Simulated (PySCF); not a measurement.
# C5H8OS2: a tour of settings

Which settings matter for C5H8OS2 (`O=C[C@@H]1CCSCS1`)?

The runs use PySCF 2.14.0, with density-fitted response routines of our own; the level of theory stands in each step. All values are computed, except where a source is named. Atoms count from 0, in the outputs and in this text.

## Step 1: Starting geometry

16 atoms, charge 0, multiplicity 1; geometry from: GFN2-xTB.

Bonds of the start (Å): O0–C1 1.20, C1–C2 1.50, C2–C3 1.52, C3–C4 1.52, C4–S5 1.82, S5–C6 1.81, C6–S7 1.82, S7–C2 1.85, C1–H8 1.11, C2–H9 1.09, C3–H10 1.09, C3–H11 1.09, C4–H12 1.09, C4–H13 1.09, C6–H14 1.09, C6–H15 1.09.

## Step 2: Ultraviolet spectrum: wB97X-D/def2-SVPD

The job: settings as JSON, then the geometry in Å.

```
{"job": {"kind": "uv", "xc": "wB97X-D", "basis": "def2-SVPD", "nstates": 1, "ntriplets": 5, "tda": true}, "charge": 0, "multiplicity": 1}
O      1.175237    -0.868595    -1.571906
C      1.079119    -1.411683    -0.502765
C      0.065055    -1.103999     0.555769
C     -1.277885    -0.511356     0.145928
C     -1.212094     0.761374    -0.687712
S     -0.552985     2.168393     0.264397
C      1.101071     1.488892     0.517984
S      1.099689     0.024192     1.591635
H      1.836334    -2.140038    -0.158546
H     -0.090647    -1.972272     1.198388
H     -1.855128    -0.313203     1.053250
H     -1.806458    -1.273348    -0.434919
H     -0.591906     0.632782    -1.573820
H     -2.215272     1.062060    -0.985904
H      1.702518     2.239033     1.023381
H      1.535752     1.226711    -0.446571
```

Method: TDA wB97X-D/def2-SVPD, vertical, gas phase, core orbitals frozen in the response.

Run with:

```
$ OMP_NUM_THREADS=1 python probes_run.py task.json out
```

The driver reads the jobs from task.json and runs them one after another.

Log:

```text
coarse grid: 14728 points
cycle   1  E = -1066.1475310741  dE =  1.383e+00  |g| = 8.208e-01  |ddm| = 5.576e+00
cycle   2  E = -1065.9759859063  dE =  1.715e-01  |g| = 1.312e+00  |ddm| = 2.809e+00
cycle   3  E = -1066.2991241681  dE = -3.231e-01  |g| = 6.994e-02  |ddm| = 1.650e+00
cycle   4  E = -1066.3001112354  dE = -9.871e-04  |g| = 4.834e-02  |ddm| = 2.366e-01
cycle   5  E = -1066.3007149614  dE = -6.037e-04  |g| = 9.420e-03  |ddm| = 9.642e-02
cycle   6  E = -1066.3007472894  dE = -3.233e-05  |g| = 3.004e-03  |ddm| = 3.143e-02
cycle   7  E = -1066.3007515134  dE = -4.224e-06  |g| = 1.123e-03  |ddm| = 1.179e-02
final grid: 133720 points
cycle   8  E = -1066.4224995708  dE = -1.175e-04  |g| = 5.228e-03  |ddm| = 1.641e-01
cycle   9  E = -1066.4225029792  dE = -3.408e-06  |g| = 4.358e-03  |ddm| = 2.376e-02
cycle  10  E = -1066.4225071147  dE = -4.136e-06  |g| = 1.067e-03  |ddm| = 7.350e-03
cycle  11  E = -1066.4225073537  dE = -2.390e-07  |g| = 5.060e-04  |ddm| = 2.430e-03
cycle  12  E = -1066.4225074206  dE = -6.689e-08  |g| = 1.679e-04  |ddm| = 1.026e-03
cycle  13  E = -1066.4225074295  dE = -8.943e-09  |g| = 4.064e-05  |ddm| = 4.654e-04
cycle  14  E = -1066.4225074306  dE = -1.061e-09  |g| = 1.256e-05  |ddm| = 1.821e-04
cycle  15  E = -1066.4225074307  dE = -1.148e-10  |g| = 3.878e-06  |ddm| = 6.659e-05
converged SCF energy = -1066.4225074307

Static polarisability (au): isotropic 97.448, principal 86.731 99.844 105.771

Singlet excitations
state   eV       nm        f      main configurations
  1   4.3728    283.5   0.00714   H-1->L 0.46, H-2->L 0.45

Triplet excitations (Tamm-Dancoff, eV): 3.7928 4.5036 4.9181 5.4707 5.5754
```

Wall time 66 s (1 thread of Intel Xeon Platinum 8259CL at 2.50GHz, shared host); peak memory 1.1 GiB.

The orbitals next to the gap, with their largest atomic shares:

```csv
orbital,eV,atoms
HOMO−3,-10.90,"S5 48 %, C4 15 %, C6 11 %"
HOMO−2,-9.81,"O0 42 %, S7 14 %, C1 11 %"
HOMO−1,-8.89,"S7 44 %, O0 13 %, S5 10 %"
HOMO,-8.31,"S5 61 %, S7 17 %, C4 7 %"
LUMO,0.71,"C1 35 %, O0 28 %, S7 19 %"
LUMO+1,1.63,"S7 43 %, S5 26 %, C6 7 %"
LUMO+2,1.98,"S7 27 %, S5 17 %, C1 7 %"
```

With each of the 1 states as a Gaussian band of 0.4 eV half-width at 1/e, the curve within the window shown has maxima at 283 nm (ε 290) L/(mol cm). Beyond the last state computed it falls off for lack of states. The curve at chosen wavelengths:

(nm, ε (L/mol/cm)): (265, 165), (268, 197), (270, 217), (273, 245), (275, 260), (278, 277), (280, 285), (283, 289), (285, 288), (288, 280), (290, 271), (293, 253), (295, 239), (298, 215), (300, 199), (303, 174), (305, 157), (308, 133), (310, 119), (313, 98), (315, 86), (318, 69), (320, 60), (323, 47), (325, 40), (328, 31)

Leading natural transition orbitals of singlet state 1: the hole lies on O0 59 %; H8 13 %; C2 10 %; the particle on C1 44 %; O0 29 %; S7 11 %.

Further results of this job:

```csv
property,computed
dipole moment (D),2.19
polarisability (Å³),14.44
HOMO–LUMO gap (eV),9.02
−ε(HOMO) (eV),8.31
```

Orbitals, density, ELF and potential are computed afterwards from the orbital file.

Frontier orbitals at wB97X-D/def2-SVPD, with the share of their density that lies nearest to each atom:

```csv
orbital,energy (eV),lies on
HOMO,-8.31,S5 66 %; S7 17 %
LUMO,0.71,C1 36 %; O0 25 %; S7 17 %
```

ELF in a plane through or near 5 of the atoms.

Values, 10 rows by 14 columns:
```
0.00 0.00 0.00 0.00 0.00 0.00 0.00 0.00 0.00 0.00 0.00 0.00 0.00 0.00
0.00 0.00 0.00 0.00 0.00 0.00 0.00 0.00 0.00 0.00 0.00 0.00 0.00 0.00
0.00 0.00 0.00 0.00 0.01 0.05 0.10 0.06 0.00 0.00 0.00 0.00 0.00 0.00
0.00 0.00 0.22 0.60 0.20 0.34 0.99 0.83 0.01 0.01 0.04 0.07 0.00 0.00
0.00 0.01 0.75 0.93 0.85 0.23 0.10 0.03 0.45 0.55 0.99 1.00 0.20 0.00
0.00 0.00 0.13 0.29 0.44 0.63 0.62 0.02 0.40 0.15 0.81 0.82 0.04 0.00
0.00 0.00 0.00 0.64 1.00 0.72 0.45 0.30 0.04 0.04 0.03 0.00 0.00 0.00
0.00 0.00 0.00 0.46 0.93 0.13 0.11 0.98 0.91 0.01 0.00 0.00 0.00 0.00
0.00 0.00 0.00 0.00 0.00 0.00 0.01 0.18 0.04 0.00 0.00 0.00 0.00 0.00
0.00 0.00 0.00 0.00 0.00 0.00 0.00 0.00 0.00 0.00 0.00 0.00 0.00 0.00
```
The map spans 10.7 Å across and 10.6 Å up, centred on the molecule. Atoms in the plane (x, y in Å): C1 (1.7, 0.2), C4 (-1.3, -0.8), H8 (2.7, 0.6), H13 (-2.0, -1.6), H15 (-0.4, 1.8).

On the surface of density 0.002 e/bohr³ the electrostatic potential runs from -1.36 V near O0 to 1.38 V near H9.

## Step 3: Indirect couplings: PBE0/3-21G in dimethylsulfoxide

Settings changed since step 2:

```diff
@@ -1,2 +1,2 @@
-{"job": {"kind": "uv", "xc": "wB97X-D", "basis": "def2-SVPD", "nstates": 1, "ntriplets": 5, "tda": true}, "charge": 0, "multiplicity": 1}
+{"job": {"kind": "j", "xc": "PBE0", "basis": "3-21G", "solvent": "dimethylsulfoxide"}, "charge": 0, "multiplicity": 1}
 O      1.175237    -0.868595    -1.571906
```

Level: PBE0/3-21G indirect spin-spin coupling, non-relativistic, IEF-PCM dimethylsulfoxide.

Log:

```text
coarse grid: 14728 points
cycle   1  E = -1060.7890585295  dE =  6.212e-01  |g| = 6.943e-01  |ddm| = 4.218e+00
cycle   2  E = -1060.5306066930  dE =  2.585e-01  |g| = 1.356e+00  |ddm| = 2.186e+00
cycle   3  E = -1060.8898984886  dE = -3.593e-01  |g| = 5.834e-02  |ddm| = 1.536e+00
cycle   4  E = -1060.8904661798  dE = -5.677e-04  |g| = 4.034e-02  |ddm| = 1.191e-01
cycle   5  E = -1060.8908650965  dE = -3.989e-04  |g| = 7.942e-03  |ddm| = 5.140e-02
cycle   6  E = -1060.8908795273  dE = -1.443e-05  |g| = 2.288e-03  |ddm| = 9.956e-03
cycle   7  E = -1060.8908806998  dE = -1.173e-06  |g| = 6.007e-04  |ddm| = 3.267e-03
final grid: 133720 points
cycle   8  E = -1060.9277708318  dE = -3.076e-05  |g| = 9.664e-03  |ddm| = 2.731e-02
cycle   9  E = -1060.9277478796  dE =  2.295e-05  |g| = 1.419e-02  |ddm| = 2.486e-02
cycle  10  E = -1060.9277932732  dE = -4.539e-05  |g| = 1.973e-03  |ddm| = 1.555e-02
cycle  11  E = -1060.9277940422  dE = -7.690e-07  |g| = 1.653e-04  |ddm| = 2.037e-03
cycle  12  E = -1060.9277940487  dE = -6.514e-09  |g| = 7.335e-05  |ddm| = 3.371e-04
cycle  13  E = -1060.9277940501  dE = -1.371e-09  |g| = 1.707e-05  |ddm| = 9.848e-05
cycle  14  E = -1060.9277940502  dE = -7.503e-11  |g| = 5.342e-06  |ddm| = 3.018e-05
converged SCF energy = -1060.9277940502

Indirect spin-spin couplings (Hz)
  i      j    bonds     total        FC       PSO       DSO        SD
  0 O    1 C    1     25.499    10.359    15.272    -0.133         -
  0 O    2 C    2     -0.530    -1.329     0.794     0.004         -
  0 O    3 C    3      0.271     0.244     0.039    -0.012         -
  0 O    4 C    4     -1.439    -1.408     0.004    -0.035         -
  0 O    6 C    4     -0.702    -0.663    -0.005    -0.033         -
  0 O    8 H    2     -0.466    -3.692     2.948     0.278         -
  0 O    9 H    3     -0.982    -1.809     0.571     0.256         -
  0 O   10 H    4      0.223     0.034     0.002     0.187         -
  0 O   12 H    5      0.176     0.245     0.291    -0.359         -
  0 O   15 H    5     -0.850    -0.143    -0.340    -0.367         -
  1 C    2 C    1     29.057    29.936    -1.223     0.344         -
  1 C    3 C    2     -1.392    -1.361    -0.084     0.054         -
  1 C    4 C    3      0.402     0.406    -0.040     0.035         -
  1 C    6 C    3      0.283     0.230    -0.009     0.061         -
  1 C    7 S    2      1.232     1.262    -0.057     0.027         -
  1 C    8 H    1    130.747   130.144    -0.670     1.273         -
  1 C    9 H    2     -3.194    -3.037    -0.305     0.147         -
  1 C   10 H    3      6.010     6.194     0.116    -0.299         -
  1 C   11 H    3      1.019     0.953    -0.064     0.130         -
  1 C   12 H    4     -0.153    -0.045    -0.312     0.204         -
  1 C   13 H    4     -0.497    -0.297     0.059    -0.260         -
  1 C   14 H    4     -0.254    -0.113     0.082    -0.223         -
  1 C   15 H    4      0.699     0.338    -0.072     0.433         -
  2 C    3 C    1     29.727    29.876    -0.459     0.310         -
  2 C    4 C    2     -2.290    -2.373     0.009     0.075         -
  2 C    5 S    3      0.198     0.245    -0.053     0.005         -
  2 C    6 C    2     -0.379    -0.566     0.127     0.060         -
  2 C    7 S    1     -5.694    -7.064     1.309     0.061         -
  2 C    8 H    2     18.917    19.082    -0.239     0.073         -
  2 C    9 H    1    116.819   115.087     0.407     1.325         -
  2 C   10 H    2     -4.154    -4.330    -0.009     0.185         -
  2 C   11 H    2     -1.493    -1.785     0.125     0.168         -
  2 C   12 H    3      1.583     1.452    -0.088     0.219         -
  2 C   13 H    3      4.935     5.069     0.149    -0.283         -
  2 C   14 H    3      3.501     3.776     0.104    -0.380         -
  2 C   15 H    3      0.952     0.763    -0.023     0.211         -
  3 C    4 C    1     29.028    29.053    -0.305     0.280         -
  3 C    5 S    2      0.417     0.402     0.004     0.010         -
  3 C    6 C    3      2.299     2.292    -0.031     0.038         -
  3 C    7 S    2      0.432     0.334     0.089     0.010         -
  3 C    8 H    3      2.762     2.953     0.130    -0.321         -
  3 C    9 H    2     -3.286    -3.390     0.034     0.071         -
  3 C   10 H    1    108.443   106.477     0.811     1.154         -
  3 C   11 H    1    104.977   102.997     0.873     1.107         -
  3 C   12 H    2     -2.884    -2.990     0.019     0.086         -
  3 C   13 H    2     -3.317    -3.398     0.054     0.027         -
  3 C   14 H    4     -0.765    -0.513     0.084    -0.336         -
  3 C   15 H    4      0.495     0.457     0.013     0.025         -
  4 C    5 S    1     -5.723    -6.843     1.067     0.052         -
  4 C    6 C    2     -0.283    -0.381     0.035     0.063         -
  4 C    7 S    3      0.209     0.255    -0.049     0.003         -
  4 C    8 H    4     -0.181    -0.011     0.120    -0.290         -
  4 C    9 H    3      5.103     5.247     0.168    -0.312         -
  4 C   10 H    2     -4.920    -5.035     0.024     0.092         -
  4 C   11 H    2     -2.043    -2.285     0.171     0.072         -
  4 C   12 H    1    113.952   112.215     0.510     1.226         -
  4 C   13 H    1    109.169   107.433     0.626     1.110         -
  4 C   14 H    3      4.176     4.460     0.114    -0.398         -
  4 C   15 H    3      2.102     1.846    -0.047     0.302         -
  5 S    6 C    1     -8.795    -9.008     0.157     0.056         -
  5 S   10 H    3      0.605     0.520     0.043     0.042         -
  5 S   11 H    3      1.532     1.697    -0.068    -0.097         -
  5 S   12 H    2     -0.139    -0.154     0.007     0.007         -
  5 S   13 H    2      3.200     2.853     0.348    -0.001         -
  5 S   14 H    2      2.768     2.614     0.160    -0.005         -
  5 S   15 H    2     -0.017     0.014    -0.040     0.008         -
  6 C    7 S    1     -9.894    -9.813    -0.139     0.058         -
  6 C    8 H    4     -0.176    -0.108     0.069    -0.138         -
  6 C    9 H    3      3.966     4.222     0.136    -0.392         -
  6 C   11 H    4     -0.232    -0.076     0.127    -0.283         -
  6 C   12 H    3      1.758     1.536    -0.068     0.290         -
  6 C   13 H    3      5.561     5.840     0.108    -0.388         -
  6 C   14 H    1    116.145   114.481     0.487     1.177         -
  6 C   15 H    1    118.463   116.713     0.446     1.304         -
  7 S    8 H    3      0.234     0.236    -0.026     0.024         -
  7 S    9 H    2      2.509     1.990     0.498     0.020         -
  7 S   10 H    3      0.313     0.234     0.046     0.033         -
  7 S   11 H    3      0.992     1.149    -0.059    -0.098         -
  7 S   12 H    4      0.261     0.203     0.082    -0.024         -
  7 S   14 H    2      3.747     3.635     0.105     0.007         -
  7 S   15 H    2      0.145     0.076     0.053     0.016         -
  8 H    9 H    3      1.880     1.304    -0.173     0.749         -
  8 H   10 H    4      0.668     1.454     0.695    -1.482         -
  8 H   11 H    4     -0.780    -0.223     0.413    -0.970         -
  8 H   12 H    5     -0.807    -0.030     0.385    -1.162         -
  8 H   13 H    5     -0.689     0.197     0.593    -1.479         -
  8 H   14 H    5     -0.797    -0.074     0.324    -1.047         -
  8 H   15 H    5     -0.198    -0.149     0.066    -0.115         -
  9 H   10 H    3      2.939     2.543    -0.102     0.499         -
  9 H   11 H    3      3.063     2.908    -0.014     0.170         -
  9 H   12 H    4     -1.255    -0.477     0.592    -1.370         -
  9 H   13 H    4     -0.530     0.220     0.698    -1.448         -
  9 H   14 H    4     -1.306     0.020     0.566    -1.892         -
  9 H   15 H    4     -1.410    -0.452     0.531    -1.490         -
 10 H   11 H    2    -15.103   -14.477     0.903    -1.529         -
 10 H   12 H    3      7.997     9.315     0.931    -2.249         -
 10 H   13 H    3      2.430     2.322     0.021     0.088         -
 10 H   14 H    5     -0.486     0.403     0.318    -1.207         -
 10 H   15 H    5     -0.664     0.100     0.410    -1.174         -
 11 H   12 H    3      1.573     1.515    -0.020     0.078         -
 11 H   13 H    3      3.879     3.718    -0.058     0.219         -
 11 H   14 H    5      0.238     1.341     0.603    -1.706         -
 11 H   15 H    5     -0.476     0.034     0.387    -0.897         -
 12 H   13 H    2    -13.959   -13.332     0.834    -1.461         -
 12 H   14 H    4     -1.207    -0.392     0.328    -1.144         -
 12 H   15 H    4      1.733     0.013    -0.963     2.683         -
 13 H   14 H    4     -0.419     0.932     0.559    -1.910         -
 13 H   15 H    4     -1.136    -0.387     0.398    -1.147         -
 14 H   15 H    2    -13.554   -12.967     0.800    -1.387         -
```

Run time: 18 s. Hardware: 1 thread of Intel Xeon Platinum 8259CL at 2.50GHz, shared host; peak memory 0.82 GiB.

The basis is not made for couplings: without tight functions at the nuclei these values are rough.

A choice of the couplings up to four bonds, sorted by the number of bonds; isotopes 13C, 1H, 17O, 33S:

```csv
pair,bonds,J (Hz),Fermi contact (Hz),dihedral (°)
C1–H8,1,130.7,130.1,–
C6–H15,1,118.5,116.7,–
C2–H9,1,116.8,115.1,–
C6–H14,1,116.1,114.5,–
C4–H12,1,114.0,112.2,–
C4–H13,1,109.2,107.4,–
C3–H10,1,108.4,106.5,–
C3–H11,1,105.0,103.0,–
C2–C3,1,29.7,29.9,–
C2–H8,2,18.9,19.1,–
H10–H11,2,-15.1,-14.5,–
H12–H13,2,-14.0,-13.3,–
H14–H15,2,-13.6,-13.0,–
C4–H10,2,-4.9,-5.0,–
C2–H10,2,-4.2,-4.3,–
S7–H14,2,3.7,3.6,–
C3–H13,2,-3.3,-3.4,–
C3–H9,2,-3.3,-3.4,–
H10–H12,3,8.0,9.3,176
C1–H10,3,6.0,6.2,-177
C6–H13,3,5.6,5.8,-176
C4–H9,3,5.1,5.2,176
C2–H13,3,4.9,5.1,176
C4–H14,3,4.2,4.5,176
C6–H9,3,4.0,4.2,-173
H11–H13,3,3.9,3.7,56
C2–H14,3,3.5,3.8,-179
H12–H15,4,1.7,0.0,–
O0–C4,4,-1.4,-1.4,–
H9–H15,4,-1.4,-0.5,–
H9–H14,4,-1.3,0.0,–
H9–H12,4,-1.3,-0.5,–
H12–H14,4,-1.2,-0.4,–
H13–H15,4,-1.1,-0.4,–
```

The spin-dipole term was not solved, so all couplings lack that part.

The response was solved for the nuclei of C, H alone, so couplings that need other nuclei can be missing.

Quadrupole couplings from the field gradients of the same density:

```csv
atom,isotope,eQq/h (MHz),η
S5,33S,41.8,0.50
S7,33S,40.8,0.52
O0,17O,10.7,0.43
```

[end of part 1 of 2]
